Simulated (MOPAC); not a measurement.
# A workflow on GeSi3H10 (n-GeSiSiSiH10)

Aim: an energy scan (PM7), then a transition-state search (PM7), then the harmonic vibrations, then a reaction path (PM7) of GeSi3H10 (n-GeSiSiSiH10). 

The results are computed with MOPAC 23.2.5.

4 further runs of the same task are left out: 1 that didn't finish, 3 set aside as unsound or not needed.

## (1) The structure to begin with

The species is GeSi3H10 (14 atoms), meant as a singlet with charge 0. The shape comes from GFN2-xTB, which is rough for such elements, and wasn't checked as a minimum.

Bond lengths: Ge1–Si2 2.341 Å, Si2–Si3 2.328 Å, Si3–Si4 2.319 Å, Ge1–H5 1.505 Å, Ge1–H6 1.503 Å, Ge1–H7 1.503 Å, Si2–H8 1.469 Å, Si2–H9 1.469 Å, Si3–H10 1.474 Å, Si3–H11 1.472 Å, Si4–H12 1.466 Å, Si4–H13 1.465 Å, Si4–H14 1.465 Å. Some angles: Ge1–Si2–Si3 111.7°, Si2–Si3–Si4 115.3°, Ge1–Si2–H8 106.9°, Ge1–Si2–H9 107.3°, Si3–Si2–H8 112.1°, Si3–Si2–H9 113.9°, Si2–Ge1–H5 114.9°, Si2–Ge1–H6 117.3°, Si2–Ge1–H7 115.5°, Si2–Si3–H10 108.3°.

## (2) The energy along one coordinate at PM7 (scan count 7, scan kind torsion, scan relaxed yes, scan start 161.47) (run 1)

File calc.mop:

```
PM7 POINT=7 GNORM=1 STEP=30 AUX(PRECISION=6) THREADS=1
GeH10Si3

Ge    0.000000  0    0.000000  0    0.000000  0   0   0   0
Si    2.340538  1    0.000000  0    0.000000  0   1   0   0
Si    2.327938  1  111.720510  1    0.000000  0   2   1   0
Si    2.319015  1  115.340320  1  -37.874230  1   3   2   1
H     1.504723  1  114.871750  1  -33.581820  1   1   2   3
H     1.502788  1  102.146670  1  128.140090  1   1   5   2
H     1.502583  1  102.577700  1 -105.743150  1   1   6   5
H     1.469176  1  112.063480  1   82.117420  1   2   3   4
H     1.469213  1  104.467240  1  113.529910  1   2   8   1
H     1.473796  1  109.911390  1 -122.734640  1   3   4   2
H     1.472076  1  103.208210  1 -115.111530  1   3  10   2
H     1.466462  1  110.610730  1  161.470000 -1   4   3  11
H     1.464678  1  106.926790  1 -124.171040  1   4  12   3
H     1.465353  1  106.505820  1  113.973690  1   4  13  12
```

Command:

```console
mopac calc.mop
```

calc.out (excerpt; [...] marks lines left out):

```text
MOPAC v23.2.5
PM7 CALCULATION RESULTS
[...]
 *  GNORM      - EXIT WHEN GRADIENT NORM DROPS BELOW 1.000
[...]
          CARTESIAN COORDINATES
    NO.       ATOM           X           Y           Z
     1        Ge          0.0000      0.0000      0.0000
     2        Si          2.3405      0.0000      0.0000
     3        Si          3.2021      2.1627      0.0000
     4        Si          2.0324      3.6970     -1.2867
     5         H         -0.6329      1.1373      0.7551
     6         H         -0.6902     -1.1960      0.5929
     7         H         -0.6464      0.1141     -1.3516
     8         H          2.7686     -0.7646     -1.1793
     9         H          2.7769     -0.8134      1.1430
    10         H          3.2762      2.6308      1.3955
    11         H          4.6143      2.1081     -0.4120
[...]
           Empirical Formula: H10 Ge Si3  =    14 atoms
      MOLECULAR POINT GROUP   :   C1
[...]
 CYCLE:     1 TIME:   0.016 TIME LEFT:  2.00D  GRAD.:    56.417 HEAT:  35.59368
[...]
 CYCLE:     5 TIME:   0.016 TIME LEFT:  2.00D  GRAD.:     0.868 HEAT:  26.60932
[...]
 * JOB ENDED NORMALLY *
[...]
```

It took 0.48 s on 1 thread of Arm Neoverse N1, shared host.

## (3) A saddle-point search at PM7 (run 2)

File mol.mop:

```
pm7 cycles=150 gnorm=0.1 charge=0 ts aux(precision=6) t=10m threads=1
n-GeSiSiSiH10, PM7

Ge     0.000000 +1     0.000000 +1     0.000000 +1
Si     2.359870 +1     0.000000 +1     0.000000 +1
Si     2.785290 +1     2.130650 +1     0.000000 +1
Si     1.601600 +1     3.332960 +1    -1.438110 +1
H     -0.543010 +1     1.039690 +1     0.963390 +1
H     -0.486830 +1    -1.372820 +1     0.453850 +1
H     -0.514190 +1     0.250780 +1    -1.405450 +1
H      2.867820 +1    -0.701650 +1    -1.178840 +1
H      2.890320 +1    -0.672140 +1     1.186310 +1
H      2.531090 +1     2.657000 +1     1.354500 +1
H      4.217930 +1     2.357920 +1    -0.265220 +1
H      0.959890 +1     4.453830 +1    -0.750130 +1
H      2.462030 +1     3.887820 +1    -2.483040 +1
H      0.542380 +1     2.573600 +1    -2.102460 +1
```

Command:

```console
mopac mol.mop
```

mol.out:

```text
MOPAC v23.2.5
PM7 CALCULATION RESULTS

 *  PM7        - The PM7 Hamiltonian to be used
 *
 *
 *
 *                 CHARGE ON SYSTEM = 0
 *
 *
 *
 *  TS         - USE EF ROUTINE FOR TS SEARCH
 *  THREADS=1  - MULTI-THREADING NOT USED
 *  CYCLES=    - DO A MAXIMUM OF 150 STEPS
 *  GNORM      - EXIT WHEN GRADIENT NORM DROPS BELOW 0.100
 *  AUX        - OUTPUT AUXILIARY INFORMATION
pm7 cycles=150 gnorm=0.1 charge=0 ts aux(precision=6) t=10m threads=1
 n-GeSiSiSiH10, PM7

   ATOM   CHEMICAL          X               Y               Z
  NUMBER   SYMBOL      (ANGSTROMS)     (ANGSTROMS)     (ANGSTROMS)

     1      Ge          0.00000000  *   0.00000000  *   0.00000000  *
     2      Si          2.35987000  *   0.00000000  *   0.00000000  *
     3      Si          2.78529000  *   2.13065000  *   0.00000000  *
     4      Si          1.60160000  *   3.33296000  *  -1.43811000  *
     5       H         -0.54301000  *   1.03969000  *   0.96339000  *
     6       H         -0.48683000  *  -1.37282000  *   0.45385000  *
     7       H         -0.51419000  *   0.25078000  *  -1.40545000  *
     8       H          2.86782000  *  -0.70165000  *  -1.17884000  *
     9       H          2.89032000  *  -0.67214000  *   1.18631000  *
    10       H          2.53109000  *   2.65700000  *   1.35450000  *
    11       H          4.21793000  *   2.35792000  *  -0.26522000  *
    12       H          0.95989000  *   4.45383000  *  -0.75013000  *
    13       H          2.46203000  *   3.88782000  *  -2.48304000  *
    14       H          0.54238000  *   2.57360000  *  -2.10246000  *

          CARTESIAN COORDINATES

    NO.       ATOM           X           Y           Z

     1        Ge          0.0000      0.0000      0.0000
     2        Si          2.3599      0.0000      0.0000
     3        Si          2.7853      2.1307      0.0000
     4        Si          1.6016      3.3330     -1.4381
     5         H         -0.5430      1.0397      0.9634
     6         H         -0.4868     -1.3728      0.4539
     7         H         -0.5142      0.2508     -1.4055
     8         H          2.8678     -0.7017     -1.1788
     9         H          2.8903     -0.6721      1.1863
    10         H          2.5311      2.6570      1.3545
    11         H          4.2179      2.3579     -0.2652
    12         H          0.9599      4.4538     -0.7501
    13         H          2.4620      3.8878     -2.4830
    14         H          0.5424      2.5736     -2.1025

           Empirical Formula: H10 Ge Si3  =    14 atoms

      MOLECULAR POINT GROUP   :   C1

      RHF CALCULATION, NO. OF DOUBLY OCCUPIED LEVELS = 13

          Transition state refinement using EF

          HESSIAN CALCULATED NUMERICALLY

 CYCLE:     1 TIME:   0.312 TIME LEFT:  9.99M  GRAD.:     1.150 HEAT:  27.18688
 CYCLE:     2 TIME:   0.016 TIME LEFT:  9.99M  GRAD.:     0.740 HEAT:  27.18141
 CYCLE:     3 TIME:   0.008 TIME LEFT:  9.99M  GRAD.:     1.608 HEAT:  27.18405
 CYCLE:     4 TIME:   0.008 TIME LEFT:  9.99M  GRAD.:     2.005 HEAT:  27.18177
 CYCLE:     5 TIME:   0.016 TIME LEFT:  9.99M  GRAD.:     0.862 HEAT:  27.18242
 CYCLE:     6 TIME:   0.008 TIME LEFT:  9.99M  GRAD.:     0.301 HEAT:  27.18123
 CYCLE:     7 TIME:   0.008 TIME LEFT:  9.99M  GRAD.:     0.152 HEAT:  27.18113
 CYCLE:     8 TIME:   0.008 TIME LEFT:  9.99M  GRAD.:     0.179 HEAT:  27.18140
 CYCLE:     9 TIME:   0.008 TIME LEFT:  9.99M  GRAD.:     0.023 HEAT:  27.18117

     GRADIENT =  0.02300 IS LESS THAN CUTOFF =  0.10000

 -------------------------------------------------------------------------------
 pm7 cycles=150 gnorm=0.1 charge=0 ts aux(precision=6) t=10m threads=1
 n-GeSiSiSiH10, PM7

     GEOMETRY OPTIMISED USING EIGENVECTOR FOLLOWING (TS).
     SCF FIELD WAS ACHIEVED

                              PM7 CALCULATION

          FINAL HEAT OF FORMATION =         27.18117 KCAL/MOL =     113.72600 KJ/MOL

          COSMO AREA              =        178.88 SQUARE ANGSTROMS
          COSMO VOLUME            =        193.40 CUBIC ANGSTROMS

          GRADIENT NORM           =          0.02300          =       0.00615 PER ATOM
          IONIZATION POTENTIAL    =         10.157428 EV
          HOMO LUMO ENERGIES (EV) =        -10.157 -0.921
          NO. OF FILLED LEVELS    =         13
          MOLECULAR WEIGHT        =        166.9255         POINT GROUP:  C1

          MOLECULAR DIMENSIONS (Angstroms)

            Atom       Atom       Distance
            H    13    H     6     6.75743
            H    12    H     8     4.61140
            H     7    H    10     4.25867

          SCF CALCULATIONS        =         52

          WALL-CLOCK TIME         =      0.414 SECONDS
          COMPUTATION TIME        =      0.394 SECONDS

   ATOM   CHEMICAL          X               Y               Z
  NUMBER   SYMBOL      (ANGSTROMS)     (ANGSTROMS)     (ANGSTROMS)

     1      Ge         -0.00007994  *   0.00742949  *   0.01800274  *
     2      Si          2.36052390  *  -0.00278129  *  -0.02135256  *
     3      Si          2.77623245  *   2.12876840  *   0.00808893  *
     4      Si          1.60978623  *   3.32439453  *  -1.44989709  *
     5       H         -0.52724249  *   1.06017235  *   0.97647908  *
     6       H         -0.48571624  *  -1.35903579  *   0.48797967  *
     7       H         -0.53289685  *   0.25460136  *  -1.38218918  *
     8       H          2.84532208  *  -0.68379743  *  -1.22190366  *
     9       H          2.91139847  *  -0.69472238  *   1.14382157  *
    10       H          2.49274129  *   2.64337160  *   1.36123096  *
    11       H          4.21123575  *   2.37574701  *  -0.22474058  *
    12       H          0.87693824  *   4.38605903  *  -0.75974226  *
    13       H          2.50243632  *   3.95825835  *  -2.42064924  *
    14       H          0.63503952  *   2.54015483  *  -2.20792008  *

                             CARTESIAN COORDINATES

   1   Ge       -0.000079941     0.007429487     0.018002738
   2   Si        2.360523901    -0.002781292    -0.021352563
   3   Si        2.776232453     2.128768398     0.008088932
   4   Si        1.609786233     3.324394531    -1.449897091
   5    H       -0.527242490     1.060172352     0.976479076
   6    H       -0.485716238    -1.359035792     0.487979673
   7    H       -0.532896846     0.254601362    -1.382189185
   8    H        2.845322080    -0.683797430    -1.221903664
   9    H        2.911398468    -0.694722377     1.143821574
  10    H        2.492741290     2.643371596     1.361230957
  11    H        4.211235752     2.375747013    -0.224740578
  12    H        0.876938239     4.386059035    -0.759742260
  13    H        2.502436323     3.958258349    -2.420649241
  14    H        0.635039518     2.540154825    -2.207920075

           Empirical Formula: H10 Ge Si3  =    14 atoms

      MOLECULAR POINT GROUP   :   C1

                  EIGENVALUES
 -22.13679 -18.35415 -17.14728 -15.24417 -13.37977 -13.22958 -12.82469 -12.32033
 -12.14054 -11.78965 -11.49483 -10.86812 -10.15743  -0.92060   0.27441   0.94499
   1.12559   1.17934   1.88046   2.29860   2.39272   2.65806   4.11007   5.65199
   7.41279   8.93674  17.56856  17.95308  18.52410  19.04502  19.47309  20.41961
  20.56628  20.88092  21.05955  21.20073  21.72146  22.47511  22.56502  22.99704
  23.04939

              NET ATOMIC CHARGES AND DIPOLE CONTRIBUTIONS

  ATOM NO.   TYPE          CHARGE      No. of ELECS.   s-Pop       p-Pop       d-Pop
    1         Ge          -0.290261        4.2903     0.98988     3.30038
    2         Si          -0.098456        4.0985     0.87133     3.11424     0.11289
    3         Si          -0.121425        4.1214     0.87669     3.13988     0.10485
    4         Si          -0.067034        4.0670     0.90574     3.06119     0.10011
    5          H           0.084072        0.9159     0.91593
    6          H           0.086223        0.9138     0.91378
    7          H           0.084987        0.9150     0.91501
    8          H           0.058640        0.9414     0.94136
    9          H           0.060610        0.9394     0.93939
   10          H           0.053512        0.9465     0.94649
   11          H           0.056158        0.9438     0.94384
   12          H           0.031808        0.9682     0.96819
   13          H           0.033182        0.9668     0.96682
   14          H           0.027985        0.9720     0.97201
 DIPOLE           X         Y         Z       TOTAL
 POINT-CHG.     0.159     0.216    -0.041     0.271
 HYBRID        -0.503    -0.298     0.069     0.588
 SUM           -0.344    -0.082     0.028     0.355

          ATOMIC ORBITAL ELECTRON POPULATIONS

     Atom    s        px        py        pz      x^2-y^2     xz        z^2       yz        xy
    1 Ge   0.98988   1.09285   1.10622   1.10130
    2 Si   0.87133   0.97400   1.06907   1.07117   0.03038   0.01743   0.02079   0.02708   0.01721
    3 Si   0.87669   1.05635   1.02500   1.05852   0.02873   0.01197   0.02628   0.02090   0.01697
    4 Si   0.90574   1.02082   1.02304   1.01733   0.00774   0.03007   0.00779   0.02638   0.02812
    5  H   0.91593
    6  H   0.91378
    7  H   0.91501
    8  H   0.94136
    9  H   0.93939
   10  H   0.94649
   11  H   0.94384
   12  H   0.96819
   13  H   0.96682
   14  H   0.97201

 *                    *
 * JOB ENDED NORMALLY *
 *                    *

 TOTAL JOB TIME:             0.41 SECONDS

 == MOPAC DONE ==
```

Wall time 0.44 s (1 thread of Arm Neoverse N1, shared host).

Step by step:

```csv
step,energy from the first frame kept (eV),largest force (eV/Å)
0,0.0000,0.0294
1,-0.0002,0.0197
2,-0.0001,0.0393
3,-0.0002,0.0469
4,-0.0002,0.0183
5,-0.0002,0.0062
6,-0.0003,0.0038
7,-0.0002,0.0042
8,-0.0002,0.0006
```

After the run. Bond lengths: Ge1–Si2 2.361 Å, Si2–Si3 2.172 Å, Si3–Si4 2.217 Å, Ge1–H5 1.518 Å, Ge1–H6 1.524 Å, Ge1–H7 1.518 Å, Si2–H8 1.463 Å, Si2–H9 1.463 Å, Si3–H10 1.475 Å, Si3–H11 1.475 Å, Si4–H12 1.463 Å, Si4–H13 1.463 Å, Si4–H14 1.463 Å. Some angles: Ge1–Si2–Si3 100.8°, Si2–Si3–Si4 114.8°, Ge1–Si2–H8 110.3°, Ge1–Si2–H9 111.4°, Si3–Si2–H8 113.9°, Si3–Si2–H9 112.4°, Si2–Ge1–H5 111.1°, Si2–Ge1–H6 108.6°, Si2–Ge1–H7 109.6°, Si2–Si3–H10 108.5°.

## (4) The harmonic vibrations at PM7 (run 3)

File input.mop:

```
PM7 FORCE AUX(PRECISION=6) THREADS=1
frequencies of GeH10Si3

Ge    -0.000080 1     0.007429 1     0.018003 1
Si     2.360524 1    -0.002781 1    -0.021353 1
Si     2.776232 1     2.128768 1     0.008089 1
Si     1.609786 1     3.324395 1    -1.449897 1
H     -0.527242 1     1.060172 1     0.976479 1
H     -0.485716 1    -1.359036 1     0.487980 1
H     -0.532897 1     0.254601 1    -1.382189 1
H      2.845322 1    -0.683797 1    -1.221904 1
H      2.911398 1    -0.694722 1     1.143822 1
H      2.492741 1     2.643372 1     1.361231 1
H      4.211236 1     2.375747 1    -0.224741 1
H      0.876938 1     4.386059 1    -0.759742 1
H      2.502436 1     3.958258 1    -2.420649 1
H      0.635040 1     2.540155 1    -2.207920 1
```

Command:

```console
mopac input.mop
```

input.out (excerpt; [...] marks lines left out):

```text
MOPAC v23.2.5
PM7 CALCULATION RESULTS
[...]
           Empirical Formula: H10 Ge Si3  =    14 atoms
      MOLECULAR POINT GROUP   :   C1
[...]
 DIPOLE           X         Y         Z       TOTAL
 POINT-CHG.     0.158     0.216    -0.042     0.271
 HYBRID        -0.503    -0.299     0.066     0.588
 SUM           -0.344    -0.083     0.023     0.355
          GRADIENT NORM =   0.04610
[...]
         ENERGY IS NOT MEANINGFULL. ZERO POINT ENERGY PRINTED
[...]
 FREQUENCY          -110.19         Si 4 -- H 12         +30.5% (-99.9%)      0.1%
[...]
 FREQUENCY            54.68         Si 3 -- Si 4         +18.3% (598.9%)      0.0%
[...]
 FREQUENCY          2284.15         Si 4 -- H 12         +59.5% ( 77.8%)     99.5%
[...]
 FREQUENCY          2284.75         Si 2 -- H  9         +52.8% ( 73.3%)     98.9%
[...]
 FREQUENCY          2290.23         Si 2 -- H  8         +57.5% ( 75.5%)     98.6%
[...]
 FREQUENCY          2296.48         Si 4 -- H 14         +35.3% ( 58.7%)     98.0%
[...]
           FORCE CONSTANT IN CARTESIAN COORDINATES (Millidynes/A)
    ATOM   CHEMICAL       X               Y               Z
   NUMBER   SYMBOL  FORCE CONSTANT  FORCE CONSTANT  FORCE CONSTANT
      1      Ge        2.741312        2.890865        3.008678
      2      Si        3.381051        3.349853        4.291168
      3      Si        3.793058        2.945552        3.610790
      4      Si        4.106729        3.997270        3.907304
      5       H        0.534797        1.345728        1.075326
      6       H        0.438381        1.986563        0.445098
      7       H        0.480044        0.285464        2.175985
      8       H        0.547704        0.887912        2.037688
      9       H        0.577341        0.833458        2.055143
     10       H        0.365368        0.612555        2.465000
[...]
 * JOB ENDED NORMALLY *
[...]
```

It took 0.9 s on 1 thread of Arm Neoverse N1, shared host.

(Continued in part 2 of 2.)
